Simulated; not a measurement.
ClH5OSSi2, SMILES O[Si]([SiH3])(S)Cl, a ladder of methods at one geometry

Computed with the Python package of the program (0.2.0).

At the Python prompt:
```pycon
>>> from dataclasses import dataclass
>>> from pathlib import Path
>>> import dft as az
>>> import numpy as np
>>> @dataclass(frozen=True)
... class Options:
...     basis_set: str = 'def2-SVP'
...
>>> opts = Options()
>>> molecule = (
...     az.Crystal.molecule()
...     .atom('O', (-1.1626, 0.8609, 1.4712))
...     .atom('Si', (-0.4295, 0.5233, 0.0478))
...     .atom('Si', (1.2603, -0.9803, 0.311))
...     .atom('S', (-1.858, -0.1626, -1.3028))
...     .atom('Cl', (0.2455, 2.3174, -0.6789))
...     .atom('H', (-1.9631, 1.5268, 1.3555))
...     .atom('H', (2.3711, -0.4579, 1.2464))
...     .atom('H', (1.9797, -1.2608, -0.9907))
...     .atom('H', (0.8062, -2.2579, 0.9207))
...     .atom('H', (-1.1665, -0.1602, -2.3774))
... )
>>> calc = molecule.calculation()
>>> calc = calc.basis(gaussian=opts.basis_set).accuracy('high')
>>> print('functional    E (Ha)        dipole (D)   HOMO (eV)  LUMO (eV)')
functional    E (Ha)        dipole (D)   HOMO (eV)  LUMO (eV)
>>> for name in ['r2scan0', 'revpbe', 'blyp', 'hse06', 'lda', 'cam_b3lyp']:
...     r = calc.functional(name).forces().orbitals().run(threads=1, pin='off', runs_dir='runs').report
...     lines = Path(r['orbitals_path']).read_text().splitlines()
...     field_of = lambda key: [line.split('=')[1].strip() for line in lines if line.startswith(key)]
...     orbitals = [(27.211386 * float(e), s, float(n)) for e, s, n in zip(field_of('Ene='), field_of('Spin='), field_of('Occup='))]
...     homo = max(e for e, _, n in orbitals if n > 0.5)
...     lumo = min(e for e, _, n in orbitals if n < 0.5)
...     dipole = 4.803205 * np.linalg.norm(r['charge_distribution']['dipole_moment_e_ang'])
...     print(f'{name:10s} {r["free_energy_ev"] / 27.211386246:14.6f} {dipole:9.3f} {homo:11.3f} {lumo:10.3f}')
...
r2scan0      -1515.037168     0.924      -7.908     -0.407
revpbe       -1514.892325     0.905      -6.379     -1.296
blyp         -1515.153197     0.982      -6.155     -1.136
hse06        -1514.557745     0.919      -7.281     -0.902
lda          -1509.452151     0.956      -6.456     -1.467
cam_b3lyp    -1515.203307     0.931      -8.902      0.665
```

These settings explore the input space; basis and method may be short of convergence. The geometry is a force-field or estimated start, not a minimum of this method, and the basis set is short of its limit. A lower total doesn't mark the better method: functionals have no common bound, and MP2 and coupled cluster aren't variational. Levels such as HOMO and LUMO are orbital energies: with these approximate functionals they aren't the ionisation energy and electron affinity, and their gap isn't the fundamental gap. hse06 follows the composition of plane-wave codes, whose totals differ by tens of mHa, up to about 0.1 Ha, from the form usual in Gaussian-basis programs (wpbeh). Finished in 95 s on 1 thread of Arm Neoverse V2, with other jobs on the host, peak memory 0.62 GiB.

(Lines on the test bed's own set-up are left out of the output.)
